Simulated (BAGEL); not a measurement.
# SiH4O3 (SMILES O[SiH](O)O), step by step

Wanted: a series of 15 runs (B3LYP/def2-SVP, RI-MP2/def2-SVP) of H4O3Si. 

The calculation is run with BAGEL 1.2.2.

1 further run of the same task is left out (set aside as unsound or not needed).

**1. The molecule**

The species is SiH4O3 (8 atoms), meant as a singlet with charge 0. SMILES: `O[SiH](O)O`. One bond was lengthened or shortened from a relaxed shape.

Bond lengths: O1–Si2 1.630 Å, Si2–O3 1.395 Å, Si2–O4 1.633 Å, O1–H5 0.959 Å, Si2–H6 1.476 Å, O3–H7 0.958 Å, O4–H8 0.958 Å. Angles: O1–Si2–O3 114.4°, O1–Si2–O4 109.0°, O3–Si2–O4 105.0°, O1–Si2–H6 104.5°, O3–Si2–H6 110.6°, O4–Si2–H6 113.5°, Si2–O1–H5 117.6°, Si2–O3–H7 117.9°, Si2–O4–H8 116.6°.

**2. A single-point energy at B3LYP/def2-SVP (density fitting with svp-jkfit) (run 1)**

Contents of input.json:

```json
{ "bagel" : [

{
  "title" : "molecule",
  "basis" : "svp",
  "df_basis" : "svp-jkfit",
  "angstrom" : "false",
  "geometry" : [
    { "atom" : "O", "xyz" : [     0.48951466,     2.79158280,    -0.44579584 ] },
    { "atom" : "Si", "xyz" : [     0.05582251,    -0.11141447,     0.48810681 ] },
    { "atom" : "O", "xyz" : [     2.20965676,    -1.62724317,     0.37133118 ] },
    { "atom" : "O", "xyz" : [    -1.98356992,    -1.47636365,    -1.38366692 ] },
    { "atom" : "H", "xyz" : [     0.71420309,     3.07693144,    -2.22119354 ] },
    { "atom" : "H", "xyz" : [    -0.83461644,     0.12820280,     3.12011736 ] },
    { "atom" : "H", "xyz" : [     3.58084203,    -1.23777061,     1.48683651 ] },
    { "atom" : "H", "xyz" : [    -1.77740080,    -3.25648566,    -1.64520501 ] }
  ]
},

{
  "title" : "ks",
  "xc_func" : "b3lyp"
},

{
  "title" : "print",
  "file" : "orbitals.molden",
  "orbitals" : "true"
}

]}
```

Command:

```
$ BAGEL_NUM_THREADS=1 BAGEL input.json > input.out
```

The log of the run:

```text
* using 1 threads per process

  ===============================================================
  ===============================================================

  *** Geometry ***

  { "atom" : "O", "xyz" : [      0.489515,      2.791583,     -0.445796 ] },
  { "atom" : "Si", "xyz" : [      0.055823,     -0.111414,      0.488107 ] },
  { "atom" : "O", "xyz" : [      2.209657,     -1.627243,      0.371331 ] },
  { "atom" : "O", "xyz" : [     -1.983570,     -1.476364,     -1.383667 ] },
  { "atom" : "H", "xyz" : [      0.714203,      3.076931,     -2.221194 ] },
  { "atom" : "H", "xyz" : [     -0.834616,      0.128203,      3.120117 ] },
  { "atom" : "H", "xyz" : [      3.580842,     -1.237771,      1.486837 ] },
  { "atom" : "H", "xyz" : [     -1.777401,     -3.256486,     -1.645205 ] },

  Number of auxiliary basis functions:      431

  Since a DF basis is specified, we compute 2- and 3-index integrals:
    o Being stored without compression. Storage requirement is 0.022 GB

  Number of basis functions:       80
  Number of electrons      :       42

    * METHOD: MOLECULE                             0.18

  *** Kohn-Sham DFT ***

    * Removing 14989 points whose weight is below 1.00e-10
    * Grid points: 104259

  === Nuclear Repulsion ===
   198.5070802542

       - DIIS with orbital gradients will be used.

  === KS iteration (b3lyp / svp) ===
      0       -490.15726043          0.15400871           0.31
      1       -486.79367182          0.16511623           0.30
      2       -490.46515607          0.18166884           0.30
      3       -512.69335447          0.08741584           0.30
      4       -515.96765642          0.05780300           0.30
      5       -517.36291829          0.00675124           0.31
      6       -517.38046931          0.00330046           0.30
      7       -517.38352327          0.00175628           0.30
      8       -517.38457235          0.00062767           0.30
      9       -517.38471783          0.00009291           0.31
     10       -517.38472087          0.00003126           0.30
     11       -517.38472123          0.00000591           0.31
     12       -517.38472124          0.00000099           0.30
     13       -517.38472124          0.00000012           0.31
     14       -517.38472124          0.00000008           0.31
     15       -517.38472124          0.00000002           0.31
     16       -517.38472124          0.00000000           0.30
    * SCF iteration converged.

    * Permanent dipole moment:
           (   -0.928345,     0.567525,     0.122317) a.u.

    * METHOD: KS                                   5.72

    * METHOD: PRINT                                0.02

  ===============================================================
```

It took 6.3 s on 1 thread of Arm Neoverse V1, shared host; peak memory 0.4 GiB.

**3. Bond 3-2 at 1.641 A: a single-point energy at RI-MP2/def2-SVP (density fitting with svp-jkfit) (run 2)**

Contents of input.json:

```json
{ "bagel" : [

{
  "title" : "molecule",
  "basis" : "svp",
  "df_basis" : "svp-jkfit",
  "angstrom" : false,
  "geometry" : [
    { "atom" : "O", "xyz" : [     0.10941703,     3.05908865,    -0.42518838 ] },
    { "atom" : "Si", "xyz" : [    -0.32427511,     0.15609138,     0.50871427 ] },
    { "atom" : "O", "xyz" : [     2.20965676,    -1.62724317,     0.37133118 ] },
    { "atom" : "O", "xyz" : [    -2.36366755,    -1.20885780,    -1.36305945 ] },
    { "atom" : "H", "xyz" : [     0.33410547,     3.34443730,    -2.20058607 ] },
    { "atom" : "H", "xyz" : [    -1.21471406,     0.39570865,     3.14072482 ] },
    { "atom" : "H", "xyz" : [     3.58084203,    -1.23777061,     1.48683651 ] },
    { "atom" : "H", "xyz" : [    -2.15749843,    -2.98897981,    -1.62459755 ] }
  ]
},

{
  "title" : "hf"
},

{
  "title" : "mp2",
  "ncore" : 8
}

]}
```

Command:

```
$ BAGEL_NUM_THREADS=1 BAGEL input.json > input.out
```

The log of the run:

```text
* using 1 threads per process

  ===============================================================
  ===============================================================

  *** Geometry ***

  { "atom" : "O", "xyz" : [      0.109417,      3.059089,     -0.425188 ] },
  { "atom" : "Si", "xyz" : [     -0.324275,      0.156091,      0.508714 ] },
  { "atom" : "O", "xyz" : [      2.209657,     -1.627243,      0.371331 ] },
  { "atom" : "O", "xyz" : [     -2.363668,     -1.208858,     -1.363059 ] },
  { "atom" : "H", "xyz" : [      0.334105,      3.344437,     -2.200586 ] },
  { "atom" : "H", "xyz" : [     -1.214714,      0.395709,      3.140725 ] },
  { "atom" : "H", "xyz" : [      3.580842,     -1.237771,      1.486837 ] },
  { "atom" : "H", "xyz" : [     -2.157498,     -2.988980,     -1.624598 ] },

  Number of auxiliary basis functions:      431

  Since a DF basis is specified, we compute 2- and 3-index integrals:
    o Being stored without compression. Storage requirement is 0.022 GB

  Number of basis functions:       80
  Number of electrons      :       42

    * METHOD: MOLECULE                             0.18

  *** RHF ***

  === Nuclear Repulsion ===
   189.2501500670

      * DIIS with orbital gradients will be used.

  === RHF iteration (svp) ===
      0       -515.39429122          0.02681629           0.05
      1       -515.61149737          0.01652930           0.05
      2       -515.72417930          0.00114137           0.05
      3       -515.72509532          0.00015760           0.05
      4       -515.72511407          0.00003549           0.05
      5       -515.72511514          0.00000951           0.05
      6       -515.72511520          0.00000432           0.05
      7       -515.72511521          0.00000087           0.05
      8       -515.72511521          0.00000015           0.05
      9       -515.72511521          0.00000005           0.05
     10       -515.72511521          0.00000002           0.05
     11       -515.72511521          0.00000001           0.05
    * SCF iteration converged.

    * Permanent dipole moment:
           (   -0.599596,     0.381388,     0.055446) a.u.

    * METHOD: HF                                   0.69

  *** RHF ***

  === Nuclear Repulsion ===
   189.2501500670

      * DIIS with orbital gradients will be used.

  === RHF iteration (svp) ===
      0       -515.72511521          0.00000000           0.05
    * SCF iteration converged.

    * Permanent dipole moment:
           (   -0.599596,     0.381388,     0.055446) a.u.

  === DF-MP2 calculation ===

    * freezing 8 orbitals
    * 3-index integral transformation done
    * assembly done

      MP2 correlation energy:   -0.6542992092      0.03

      MP2 total energy:       -516.3794144223

    * METHOD: MP2                                  0.14

  ===============================================================
```

Wall time 1.1 s (1 thread of Arm Neoverse V1, shared host); peak memory 0.14 GiB.

Runs 3 to 7 aren't shown in full; the table further down has their settings and results.

**4. Bond 3-2 at 2.626 A: a single-point energy at RI-MP2/def2-SVP (density fitting with svp-jkfit) (run 8)**

Contents of mp2.json:

```json
{ "bagel": [

{
  "title": "molecule",
  "basis": "svp",
  "df_basis": "svp-jkfit",
  "geometry": [
    { "atom": "O", "xyz": [ -1.41097535,  4.12911016, -0.34275663 ] },
    { "atom": "Si", "xyz": [ -1.84466749,  1.22611289,  0.59114602 ] },
    { "atom": "O", "xyz": [  2.20965676, -1.62724317,  0.37133118 ] },
    { "atom": "O", "xyz": [ -3.88405993, -0.13883629, -1.28062771 ] },
    { "atom": "H", "xyz": [ -1.18628691,  4.41445881, -2.11815433 ] },
    { "atom": "H", "xyz": [ -2.73510644,  1.46573016,  3.22315656 ] },
    { "atom": "H", "xyz": [  3.58084203, -1.23777061,  1.48683651 ] },
    { "atom": "H", "xyz": [ -3.67789081, -1.91895830, -1.54216581 ] }
  ]
},
{ "title": "hf" },
{ "title": "mp2", "ncore": 8 }

]}
```

Command:

```
$ BAGEL_NUM_THREADS=1 BAGEL mp2.json > mp2.out
```

The log of the run:

```text
* using 1 threads per process

  ===============================================================
  ===============================================================

  *** Geometry ***

  { "atom" : "O", "xyz" : [     -1.410975,      4.129110,     -0.342757 ] },
  { "atom" : "Si", "xyz" : [     -1.844667,      1.226113,      0.591146 ] },
  { "atom" : "O", "xyz" : [      2.209657,     -1.627243,      0.371331 ] },
  { "atom" : "O", "xyz" : [     -3.884060,     -0.138836,     -1.280628 ] },
  { "atom" : "H", "xyz" : [     -1.186287,      4.414459,     -2.118154 ] },
  { "atom" : "H", "xyz" : [     -2.735106,      1.465730,      3.223157 ] },
  { "atom" : "H", "xyz" : [      3.580842,     -1.237771,      1.486837 ] },
  { "atom" : "H", "xyz" : [     -3.677891,     -1.918958,     -1.542166 ] },

  Number of auxiliary basis functions:      431

  Since a DF basis is specified, we compute 2- and 3-index integrals:
    o Being stored without compression. Storage requirement is 0.022 GB

  Number of basis functions:       80
  Number of electrons      :       42

    * METHOD: MOLECULE                             0.17

  *** RHF ***

  === Nuclear Repulsion ===
   166.9973501946

      * DIIS with orbital gradients will be used.

  === RHF iteration (svp) ===
      0       -515.09319537          0.03012712           0.05
      1       -515.26104147          0.02501729           0.05
      2       -515.55052665          0.00307524           0.05
      3       -515.55535826          0.00124650           0.05
      4       -515.55642019          0.00025699           0.05
      5       -515.55653708          0.00011022           0.05
      6       -515.55655744          0.00004271           0.05
      7       -515.55656054          0.00001267           0.05
      8       -515.55656077          0.00000518           0.05
      9       -515.55656080          0.00000303           0.05
     10       -515.55656082          0.00000096           0.05
     11       -515.55656082          0.00000043           0.05
     12       -515.55656082          0.00000018           0.05
     13       -515.55656082          0.00000008           0.05
     14       -515.55656082          0.00000004           0.05
     15       -515.55656082          0.00000002           0.05
     16       -515.55656082          0.00000001           0.05
    * SCF iteration converged.

    * Permanent dipole moment:
           (    0.894270,    -0.525712,     0.065814) a.u.

    * METHOD: HF                                   0.91

  *** RHF ***

  === Nuclear Repulsion ===
   166.9973501946

      * DIIS with orbital gradients will be used.

  === RHF iteration (svp) ===
      0       -515.55656082          0.00000000           0.05
    * SCF iteration converged.

    * Permanent dipole moment:
           (    0.894270,    -0.525712,     0.065814) a.u.

  === DF-MP2 calculation ===

    * freezing 8 orbitals
    * 3-index integral transformation done
    * assembly done

      MP2 correlation energy:   -0.6761229162      0.03

      MP2 total energy:       -516.2326837365

    * METHOD: MP2                                  0.14

  ===============================================================
```

It took 1.4 s on 1 thread of Arm Neoverse V1, shared host; peak memory 0.14 GiB.

Runs 9 to 14 aren't shown in full; the table further down has their settings and results.

**5. Bond 3-2 at 4.596 A: the energy at B3LYP/def2-SVP (density fitting with svp-jkfit) (run 15)**

Contents of input.json:

```json
{ "bagel" : [

{
  "title" : "molecule",
  "basis" : "svp",
  "df_basis" : "svp-jkfit",
  "angstrom" : "false",
  "geometry" : [
    { "atom" : "O", "xyz" : [ -4.45160138,  6.26904548, -0.17790260 ] },
    { "atom" : "Si", "xyz" : [ -4.88529352,  3.36604820,  0.75600005 ] },
    { "atom" : "O", "xyz" : [  2.20965676, -1.62724317,  0.37133118 ] },
    { "atom" : "O", "xyz" : [ -6.92468595,  2.00109902, -1.11577367 ] },
    { "atom" : "H", "xyz" : [ -4.22691294,  6.55439412, -1.95330029 ] },
    { "atom" : "H", "xyz" : [ -5.77573247,  3.60566548,  3.38801060 ] },
    { "atom" : "H", "xyz" : [  3.58084203, -1.23777061,  1.48683651 ] },
    { "atom" : "H", "xyz" : [ -6.71851683,  0.22097701, -1.37731177 ] }
  ]
},
{ "title" : "ks", "xc_func" : "b3lyp" },
{ "title" : "print", "file" : "orbitals.molden", "orbitals" : "true" }

]}
```

Command:

```
$ BAGEL_NUM_THREADS=1 BAGEL input.json > input.out
```

The log of the run:

```text
* using 1 threads per process

  ===============================================================
  ===============================================================

  *** Geometry ***

  { "atom" : "O", "xyz" : [     -4.451601,      6.269045,     -0.177903 ] },
  { "atom" : "Si", "xyz" : [     -4.885294,      3.366048,      0.756000 ] },
  { "atom" : "O", "xyz" : [      2.209657,     -1.627243,      0.371331 ] },
  { "atom" : "O", "xyz" : [     -6.924686,      2.001099,     -1.115774 ] },
  { "atom" : "H", "xyz" : [     -4.226913,      6.554394,     -1.953300 ] },
  { "atom" : "H", "xyz" : [     -5.775732,      3.605665,      3.388011 ] },
  { "atom" : "H", "xyz" : [      3.580842,     -1.237771,      1.486837 ] },
  { "atom" : "H", "xyz" : [     -6.718517,      0.220977,     -1.377312 ] },

  Number of auxiliary basis functions:      431

  Since a DF basis is specified, we compute 2- and 3-index integrals:
    o Being stored without compression. Storage requirement is 0.022 GB

  Number of basis functions:       80
  Number of electrons      :       42

    * METHOD: MOLECULE                             0.17

  *** Kohn-Sham DFT ***

    * Removing 11951 points whose weight is below 1.00e-10
    * Grid points: 107297

  === Nuclear Repulsion ===
   147.9068690862

       - DIIS with orbital gradients will be used.

  === KS iteration (b3lyp / svp) ===
      0       -467.74589663          0.12076739           0.33
      1       -211.40184929          0.11531164           0.32
      2       -404.79636882          0.13715257           0.32
      3       -481.88060429          0.11357342           0.31
      4       -482.81606040          0.11522209           0.32
      5       -482.83944725          0.11515803           0.31
      6       -483.11477588          0.11006775           0.31
      7       -267.41333689          0.14026102           0.31
      8       -493.15329902          0.06036329           0.32
      9       -478.00981563          0.09388538           0.31
     10       -515.86664898          0.04940195           0.31
     11       -505.26194832          0.06523250           0.31
     12       -506.23805109          0.05145957           0.32
     13       -516.78725104          0.02367666           0.32
     14       -516.73902367          0.02510075           0.31
     15       -516.77379970          0.02366513           0.31
     16       -516.80736842          0.02295532           0.31
     17       -512.68952248          0.04537870           0.32
     18       -516.47931695          0.02143795           0.31
     19       -516.99972327          0.01208847           0.32
     20       -516.55032602          0.01835651           0.31
     21       -517.00524023          0.01187818           0.31
     22       -517.01093658          0.01143744           0.31
     23       -517.01237620          0.01141401           0.32
     24       -517.01998115          0.01098104           0.31
     25       -517.03142264          0.01054400           0.31
     26       -512.40561061          0.04974483           0.31
     27       -516.50671642          0.02003320           0.31
     28       -517.02463869          0.01047695           0.30
     29       -517.03157794          0.01017592           0.30
     30       -516.55552616          0.01840229           0.31
     31       -517.03863595          0.01017270           0.31
     32       -517.03384865          0.01042603           0.31
     33       -517.04085305          0.01037761           0.31
     34       -517.04267368          0.01034170           0.31
     35       -517.03299306          0.01057819           0.32
     36       -512.35208178          0.05039153           0.31
     37       -516.60480077          0.02045554           0.30
     38       -517.19312271          0.00300169           0.31
     39       -517.06380141          0.01390591           0.31
     40       -517.08855809          0.01274140           0.31
     41       -517.14677548          0.00881811           0.31
     42       -517.14507067          0.00893230           0.31
     43       -517.15681966          0.00785383           0.31
     44       -517.17492659          0.00614038           0.31
     45       -517.18992920          0.00413268           0.31
     46       -517.19684573          0.00168080           0.31
     47       -517.19794216          0.00030979           0.30
     48       -517.19797772          0.00016448           0.31
     49       -517.19797945          0.00015280           0.31
     50       -517.19799578          0.00000390           0.31
     51       -517.19799594          0.00000343           0.31
     52       -517.19799625          0.00000802           0.31
     53       -517.19799646          0.00000314           0.31
     54       -517.19799648          0.00000192           0.31
     55       -517.19799648          0.00000068           0.31
     56       -517.19799648          0.00000040           0.31
     57       -517.19799648          0.00000010           0.31
     58       -517.19799648          0.00000004           0.30
     59       -517.19799648          0.00000005           0.31
     60       -517.19799648          0.00000004           0.31
     61       -517.19799648          0.00000002           0.31
     62       -517.19799648          0.00000001           0.31
    * SCF iteration converged.

    * Permanent dipole moment:
           (    1.487892,    -0.984266,     0.124523) a.u.

    * METHOD: KS                                  20.15

    * METHOD: PRINT                                0.02

  ===============================================================
```

It took 21 s on 1 thread of Arm Neoverse V1, shared host; peak memory 0.41 GiB.

**6. All runs side by side**

```
run                                             level  frozen core orbitals              partner  energy (Eh)  dipole moment (D)  HOMO energy (eV)  LUMO energy (eV)  wall time
  1   B3LYP/def2-SVP (density fitting with svp-jkfit)                     –  bond 3-2 at 1.395 A  -517.384721               2.78             -8.21              0.99      6.3 s
  2  RI-MP2/def2-SVP (density fitting with svp-jkfit)                     8  bond 3-2 at 1.641 A  -516.379414                  –                 –                 –      1.1 s
  3   B3LYP/def2-SVP (density fitting with svp-jkfit)                     –  bond 3-2 at 1.641 A  -517.453863               1.74             -8.47              1.03      5.7 s
  4  RI-MP2/def2-SVP (density fitting with svp-jkfit)                     8  bond 3-2 at 1.887 A  -516.359117                  –                 –                 –      1.1 s
  5   B3LYP/def2-SVP (density fitting with svp-jkfit)                     –  bond 3-2 at 1.887 A  -517.434490               0.71             -7.86              0.77      6.9 s
  6  RI-MP2/def2-SVP (density fitting with svp-jkfit)                     8  bond 3-2 at 2.216 A  -516.300294                  –                 –                 –      1.3 s
  7   B3LYP/def2-SVP (density fitting with svp-jkfit)                     –  bond 3-2 at 2.216 A  -517.378986               0.82             -6.81             -0.37      8.1 s
  8  RI-MP2/def2-SVP (density fitting with svp-jkfit)                     8  bond 3-2 at 2.626 A  -516.232684                  –                 –                 –      1.4 s
  9   B3LYP/def2-SVP (density fitting with svp-jkfit)                     –  bond 3-2 at 2.626 A  -517.316472               2.03             -6.04             -1.96      8.4 s
 10  RI-MP2/def2-SVP (density fitting with svp-jkfit)                     8  bond 3-2 at 3.118 A  -516.176564                  –                 –                 –      1.5 s
 11   B3LYP/def2-SVP (density fitting with svp-jkfit)                     –  bond 3-2 at 3.118 A  -517.264619               2.97             -5.68             -3.12      9.6 s
 12  RI-MP2/def2-SVP (density fitting with svp-jkfit)                     8  bond 3-2 at 3.775 A  -516.137999                  –                 –                 –      1.7 s
 13   B3LYP/def2-SVP (density fitting with svp-jkfit)                     –  bond 3-2 at 3.775 A  -517.223359               3.76             -5.56             -3.92       19 s
 14  RI-MP2/def2-SVP (density fitting with svp-jkfit)                     8  bond 3-2 at 4.596 A  -516.134420                  –                 –                 –      1.8 s
 15   B3LYP/def2-SVP (density fitting with svp-jkfit)                     –  bond 3-2 at 4.596 A  -517.197996               4.55             -5.29             -4.35       21 s
```

**7. Summary of results**

| quantity | value |
| --- | --- |
| bond 3-2 at 4.596 A, run 15: total energy | -517.19800 Eh |
| bond 3-2 at 4.596 A, run 15: dipole moment | 4.55 D |
| bond 3-2 at 4.596 A, run 15: HOMO energy | -5.29 eV |
| bond 3-2 at 4.596 A, run 15: LUMO energy | -4.35 eV |
| bond 3-2 at 4.596 A, run 15: HOMO–LUMO gap | 0.95 eV |

**Reading.** In runs 10, 11, 12, 13, 14, 15 a closed-shell determinant meets a far-stretched bond, which it describes badly. All runs together took 95 s, the longest 21 s.
